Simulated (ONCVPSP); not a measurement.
# Rh: an input that ONCVPSP accepts and what odd changes do to it

A potential is built and tested first. Its input is then changed in one place at a time, on purpose and often against sense, to learn how the program reacts.

Program: ONCVPSP 4.0.1. Reference atom: PBE, non-relativistic, spherical and spin-unpolarised. All values are calculated.

10 further runs of the same task are left out: 9 that didn't finish, 1 set aside as unsound or not needed.

## Step 1: The atom and the settings

Typed settings, in words:

```
element                 : rhodium (Rh, Z = 45)
type                    : optimised norm-conserving Vanderbilt (ONCV)
frozen core             : [Ar] 3d10
valence charge          : 17
reference configuration : 4s2 4p6 4d7 (charge +2)
partial waves           : 4s: rc 1.50 bohr, ncon 4, nbas 7, qcut 9.1 1/bohr, 3 projectors, debl 2.6 Ha; 4p: rc 1.25 bohr, ncon 4, nbas 8, qcut 6.4 1/bohr, 2 projectors, debl 1.6 Ha; 4d: rc 1.30 bohr, ncon 3, nbas 7, qcut 7.8 1/bohr, 2 projectors, debl 3.4 Ha
local potential         : polynomial inside 1.25 bohr (lpopt 5, dvloc0 0 Ha)
core correction         : Teter function, fcfact 4, rcfact 1.65
```

The outer shells as boxes (Hund's rule for the drawing; the calculation is spin-unpolarised):

```
[Ar] core
3d [↑↓][↑↓][↑↓][↑↓][↑↓]
4s [↑↓]
4p [↑↓][↑↓][↑↓]
4d [↑↓][↑↓][↑ ][↑ ][↑ ]
```

An earlier all-electron run gives the scale for the radii.

All-electron outer shells of the reference configuration (PBE, non-relativistic, ld1.x):

| shell | level (eV) | outermost node (bohr) | outermost maximum (bohr) |
| --- | --- | --- | --- |
| 4s | -97.77 | 0.48 | 0.91 |
| 4p | -69.81 | 0.48 | 0.96 |
| 4d | -26.09 | 0.46 | 1.13 |
| 5s | -18.90 | 1.21 | 2.41 |
| 5p | -13.58 | 1.33 | 2.87 |

## Step 2: The unchanged input

Input file Rh.dat:

```
# ATOM AND REFERENCE CONFIGURATION
# atsym  z   nc   nv     iexc    psfile
  Rh 45.00    6    3        4      upf
#
#   n    l    f
    1    0    2.00
    2    0    2.00
    2    1    6.00
    3    0    2.00
    3    1    6.00
    3    2   10.00
    4    0    2.00
    4    1    6.00
    4    2    7.00
#
# PSEUDOPOTENTIAL AND OPTIMIZATION
# lmax
    2
#
#   l,   rc,      ep,       ncon, nbas, qcut
    0    1.50    0.00    4    7    9.10
    1    1.25    0.00    4    8    6.40
    2    1.30    0.00    3    7    7.80
#
# LOCAL POTENTIAL
# lloc, lpopt,  rc(5),   dvloc0
    4    5    1.25    0.00
#
# VANDERBILT-KLEINMAN-BYLANDER PROJECTORs
# l, nproj, debl
    0    3    2.60
    1    2    1.60
    2    2    3.40
#
# MODEL CORE CHARGE
# icmod, fcfact, rcfact
    3    4.00    1.65
#
# LOG DERIVATIVE ANALYSIS
# epsh1, epsh2, depsh
   -5.00    5.00    0.04
#
# OUTPUT GRID
# rlmax, drl
    6.00    0.01
#
# TEST CONFIGURATIONS
# ncnf
    4
# nvcnf
#   n    l    f
    4
    4    0    2.00
    4    1    6.00
    4    2    8.00
    5    0    1.00
#
    3
    4    0    2.00
    4    1    6.00
    4    2    8.00
#
    3
    4    0    2.00
    4    1    6.00
    4    2    6.00
#
    4
    4    0    2.00
    4    1    6.00
    4    2    7.00
    5    0    2.00
#
```

Run with:

```console
$ oncvpspnr.x < Rh.dat > Rh.out
```

Output in Rh.out (without the consistency checks and plot data):

```text
ONCVPSP  (Optimized Norm-Conservinng Vanderbilt PSeudopotential)
scalar-relativistic version 4.0.1

#   n    l    f        energy (Ha)
    1    0    2.00    -8.2294299E+02
    2    0    2.00    -1.1769823E+02
    2    1    6.00    -1.0917157E+02
    3    0    2.00    -2.1580062E+01
    3    1    6.00    -1.8203447E+01
    3    2   10.00    -1.1982078E+01
    4    0    2.00    -3.5930395E+00
    4    1    6.00    -2.5655840E+00
    4    2    7.00    -9.5864612E-01

Reference configufation results
  iterations    24
  all-electron total energy (Ha)   -4.68662033D+03

Begin loop to  construct optimized pseudo wave functions
and semi-local pseudopoentials for all angular momenta

WARNING wellstate: negative energy specified for n= 5 l=  0
WARNING scattering state with energy  0.25000000
WARNING will be used for the first projector

   Wellstate for l =  0  n =  6
     eigenvalue =   0.2500
     asymptotic potential =   0.7500
     half-point radius =  3.7239

   Wellstate for l =  0  n =  7
     eigenvalue =   2.8500
     asymptotic potential =   3.3500
     half-point radius =  3.0357

Calculating optimized projector #   1

 for l=   0

    Fraction of norm inside rc  0.914635
    Optimizing pswf for qcut=   9.09 a_B^-1,  ecut=  41.31 Ha
    Residual kinetic energy error=  4.96D-07 Ha

    Energy error per electron        Cutoff
         Ha          eV             Ha
         0.01000     0.27211       21.84
         0.00100     0.02721       27.84
         0.00010     0.00272       32.55
         0.00001     0.00027       36.39

Calculating optimized projector #   2

 for l=   0

    Fraction of norm inside rc  0.042129
    Optimizing pswf for qcut=   9.09 a_B^-1,  ecut=  41.31 Ha
    Residual kinetic energy error=  5.99D-07 Ha

    Energy error per electron        Cutoff
         Ha          eV             Ha
         0.01000     0.27211       17.87
         0.00100     0.02721       25.64
         0.00010     0.00272       31.72
         0.00001     0.00027       36.43

Calculating optimized projector #   3

 for l=   0

    Fraction of norm inside rc  0.052264
    Optimizing pswf for qcut=   9.09 a_B^-1,  ecut=  41.31 Ha
    Residual kinetic energy error=  2.88D-06 Ha

    Energy error per electron        Cutoff
         Ha          eV             Ha
         0.01000     0.27211       21.22
         0.00100     0.02721       28.78
         0.00010     0.00272       34.47
         0.00001     0.00027       38.99

WARNING wellstate: negative energy specified for n= 5 l=  1
WARNING scattering state with energy  0.25000000
WARNING will be used for the first projector

   Wellstate for l =  1  n =  6
     eigenvalue =   0.2500
     asymptotic potential =   0.7500
     half-point radius =  4.5914

Calculating optimized projector #   1

 for l=   1

    Fraction of norm inside rc  0.704429
    Optimizing pswf for qcut=   6.41 a_B^-1,  ecut=  20.52 Ha
    Residual kinetic energy error=  3.55D-03 Ha

    Energy error per electron        Cutoff
         Ha          eV             Ha
         0.01000     0.27211       11.80
         0.00100     0.02721       69.71
         0.00010     0.00272      128.16
         0.00001     0.00027      167.09

Calculating optimized projector #   2

 for l=   1

    Fraction of norm inside rc  0.031970
    Optimizing pswf for qcut=   6.41 a_B^-1,  ecut=  20.52 Ha
    Residual kinetic energy error=  6.22D-04 Ha

    Energy error per electron        Cutoff
         Ha          eV             Ha
         0.01000     0.27211        9.47
         0.00100     0.02721       14.19
         0.00010     0.00272       44.13
         0.00001     0.00027       95.92

   Wellstate for l =  2  n =  6
     eigenvalue =   2.4414
     asymptotic potential =   2.9414
     half-point radius =  2.7389

Calculating optimized projector #   1

 for l=   2

    Fraction of norm inside rc  0.478690
    Optimizing pswf for qcut=   7.79 a_B^-1,  ecut=  30.33 Ha
    Residual kinetic energy error=  2.09D-04 Ha

    Energy error per electron        Cutoff
         Ha          eV             Ha
         0.01000     0.27211       21.07
         0.00100     0.02721       26.69
         0.00010     0.00272       38.10
         0.00001     0.00027      110.51

Calculating optimized projector #   2

 for l=   2

    Fraction of norm inside rc  0.055985
    Optimizing pswf for qcut=   7.79 a_B^-1,  ecut=  30.33 Ha
    Residual kinetic energy error=  3.44D-04 Ha

    Energy error per electron        Cutoff
         Ha          eV             Ha
         0.01000     0.27211       21.09
         0.00100     0.02721       27.68
         0.00010     0.00272       34.21
         0.00001     0.00027       79.40

Construct Vanderbilt / Kleinmman-Bylander projectors

B matrix Hermiticity error, ll=   0
   1   2   -1.2565E-08
   1   3    3.4571E-08
   2   3   -7.8643E-10

  Orthonormal projector coefficients  2.0236E+01  3.3524E+00  4.6030E-01

B matrix Hermiticity error, ll=   1
   1   2   -3.0907E-08

  Orthonormal projector coefficients  8.5801E+00  2.6348E+00

B matrix Hermiticity error, ll=   2
   1   2   -2.6411E-08

  Orthonormal projector coefficients  2.7747E+00  7.2320E-01

Model core correction analysis
  based on d2Exc/dn_idn_j

d2excae - all-electron derivatives

   -3.298908D-02   -3.015167D-02   -2.047241D-02
   -3.015182D-02   -2.845747D-02   -2.106139D-02
   -2.047260D-02   -2.106145D-02   -2.103078D-02

d2excps - pseudofunction derivatives with no core correction

   -3.681373D-02   -3.328067D-02   -2.212328D-02
   -3.328095D-02   -3.093180D-02   -2.241097D-02
   -2.212359D-02   -2.241106D-02   -2.190553D-02

rms 2nd derivative error    2.361532E-03

rmatch, rhocmatch    0.6660   18.6351

Teter function model core charge with specified parameters

d2excps - pseudofunction derivatives with core correction

   -2.693239D-02   -2.519327D-02   -1.835077D-02
   -2.519330D-02   -2.434350D-02   -1.932044D-02
   -1.835078D-02   -1.932041D-02   -2.029985D-02

rms 2nd derivative error    3.626764E-03

Pseudoatom total energy -109.266120

Diagnostic tests using Vanderbilt-Kleinman-Bylander pseudopotentials
  1 or more projectors used as specified by nproj input data

   l    rcore       rmatch      e in        delta e   norm test  slope test

   0   1.5023441   1.5479585  -3.5930395   0.0000002   1.0000001   1.0000001
   0   1.5023441   1.5479585   0.2500000  -0.0000000   1.0000000   1.0000000
   0   1.5023441   1.5479585   2.8500000   0.0000001   1.0000000   1.0000000

   1   1.2555384   1.2936592  -2.5655840   0.0000000   1.0000000   1.0000000
   1   1.2555384   1.2936592   0.2500000  -0.0000002   1.0000001   1.0000001

   2   1.3014212   1.3409352  -0.9586461  -0.0000417   0.9999835   0.9998442
   2   1.3014212   1.3409352   2.4413539  -0.0000005   1.0000031   1.0000031

 Testing for bound ghosts
   n   l    E NL Schr. Eq   E Basis Diag.   E Cutoff

   1   0       -3.593039       -3.593038    116.95

   2   1       -2.565584       -2.565354    191.99

   3   2       -0.958688       -0.950765    151.99

 Testing for highly-localized positive-energy ghosts
       l    <radius>/rc     E Basis Diag.   E Cutoff

       0        0.387820       18.871436    116.95  WARNING - GHOST(+)

Test configuration 0

   n   l     f        eae           eps        diff
   1   0  2.0000 -822.94298652
   2   0  2.0000 -117.69823215
   2   1  6.0000 -109.17157138
   3   0  2.0000  -21.58006249
   3   1  6.0000  -18.20344703
   3   2 10.0000  -11.98207778
   4   0  2.0000   -3.59303947   -3.59303927    2.00D-07
   4   1  6.0000   -2.56558397   -2.56558397    0.00D+00
   4   2  7.0000   -0.95864612   -0.95868780   -4.17D-05

    Total energies and differences
      AE_ref= -4.68662033D+03  AE_tst= -4.68662033D+03  dif=  0.00D+00
      PS_ref= -1.09266120D+02  PS_tst= -1.09266120D+02  dif= -5.68D-14
      PSP excitation error=  5.68D-14

Test configuration 1

   n   l     f        eae           eps        diff
   1   0  2.0000 -822.16468683
   2   0  2.0000 -116.91903165
   2   1  6.0000 -108.39247260
   3   0  2.0000  -20.80224824
   3   1  6.0000  -17.42560028
   3   2 10.0000  -11.20398489
   4   0  2.0000   -2.82524285   -2.82522193    2.09D-05
   4   1  6.0000   -1.80265714   -1.80264554    1.16D-05
   4   2  8.0000   -0.23183517   -0.23185622   -2.11D-05
   5   0  1.0000   -0.14459121   -0.14457696    1.43D-05

    Total energies and differences
      AE_ref= -4.68662033D+03  AE_tst= -4.68760335D+03  dif= -9.83D-01
      PS_ref= -1.09266120D+02  PS_tst= -1.10249165D+02  dif= -9.83D-01
      PSP excitation error=  2.17D-05

Test configuration 2

   n   l     f        eae           eps        diff
   1   0  2.0000 -822.43997695
   2   0  2.0000 -117.19081709
   2   1  6.0000 -108.66447300
   3   0  2.0000  -21.07524000
   3   1  6.0000  -17.69856941
   3   2 10.0000  -11.47664873
   4   0  2.0000   -3.10169596   -3.10188236   -1.86D-04
   4   1  6.0000   -2.07997952   -2.08010075   -1.21D-04
   4   2  8.0000   -0.50641283   -0.50642127   -8.44D-06

    Total energies and differences
      AE_ref= -4.68662033D+03  AE_tst= -4.68734733D+03  dif= -7.27D-01
      PS_ref= -1.09266120D+02  PS_tst= -1.09993150D+02  dif= -7.27D-01
      PSP excitation error=  2.98D-05

Test configuration 3

   n   l     f        eae           eps        diff
   1   0  2.0000 -823.52609087
   2   0  2.0000 -118.28756335
   2   1  6.0000 -109.76058428
   3   0  2.0000  -22.16283296
   3   1  6.0000  -18.78636107
   3   2 10.0000  -12.56610847
   4   0  2.0000   -4.14920535   -4.14900139    2.04D-04
   4   1  6.0000   -3.11357015   -3.11339116    1.79D-04
   4   2  6.0000   -1.46955442   -1.46950573    4.87D-05

    Total energies and differences
      AE_ref= -4.68662033D+03  AE_tst= -4.68541057D+03  dif=  1.21D+00
      PS_ref= -1.09266120D+02  PS_tst= -1.08056350D+02  dif=  1.21D+00
      PSP excitation error= -1.30D-05

Test configuration 4

   n   l     f        eae           eps        diff
   1   0  2.0000 -822.31501584
   2   0  2.0000 -117.07735360
   2   1  6.0000 -108.55023642
   3   0  2.0000  -20.95785639
   3   1  6.0000  -17.58126090
   3   2 10.0000  -11.36036698
   4   0  2.0000   -2.96853149   -2.96808680    4.45D-04
   4   1  6.0000   -1.94077684   -1.94050814    2.69D-04
   4   2  7.0000   -0.34387726   -0.34398730   -1.10D-04
   5   0  2.0000   -0.18423326   -0.18419879    3.45D-05

    Total energies and differences
      AE_ref= -4.68662033D+03  AE_tst= -4.68748081D+03  dif= -8.60D-01
      PS_ref= -1.09266120D+02  PS_tst= -1.10126535D+02  dif= -8.60D-01
      PSP excitation error= -6.65D-05
```

The banner says scalar-relativistic, but this is the non-relativistic program.

It took 3.2 s on 1 thread, shared host.

The projector energies used in the s channel were -3.593, 0.250, 2.850 Ha; the program set a typed value aside. The projector energies used in the p channel were -2.566, 0.250 Ha; the program set a typed value aside.

Partial waves on a coarse radial grid (AE all-electron, PS pseudo):

```
r (bohr)    4p AE   4p PS
   0.075   0.3779  0.0169
   0.150  -0.0001  0.0651
   0.225  -0.4551  0.1396
   0.300  -0.5851  0.2356
   0.375  -0.4301  0.3494
   0.450  -0.1285  0.4757
   0.525   0.2072  0.6055
   0.600   0.5111  0.7282
   0.675   0.7532  0.8354
   0.750   0.9264  0.9243
   0.825   1.0343  0.9947
   0.900   1.0870  1.0445
   0.975   1.0955  1.0680
   1.050   1.0713  1.0601
   1.125   1.0244  1.0221
   1.200   0.9627  0.9627
   1.275   0.8926  0.8926
   1.350   0.8188  0.8188
   1.425   0.7445  0.7445
   1.500   0.6721  0.6721
   1.575   0.6032  0.6032
   1.650   0.5386  0.5386
   1.725   0.4789  0.4789
   1.800   0.4243  0.4243
   1.875   0.3747  0.3747
   1.950   0.3301  0.3301
```

Densities times 4π (e/bohr³); a dash where the program caps the true core:

```
r (bohr)  pseudo valence  true core  model core
   0.075           0.994          –       73.45
   0.225           3.721          –       65.25
   0.375           8.735          –       51.36
   0.525           14.67      85.81       35.61
   0.675           18.36      16.88       21.53
   0.825           18.35      3.089       11.18
   0.975           15.42     0.5535       4.857
   1.125           11.01    0.09999       1.692
   1.275           7.072    0.01837      0.4352
   1.425           4.377   0.003448     0.06756
   1.575           2.677  0.0006649    0.002718
   1.725           1.639  0.0001298    0.000822
   1.875           1.013  2.588e-05     0.00145
```

[end of part 1 of 2]
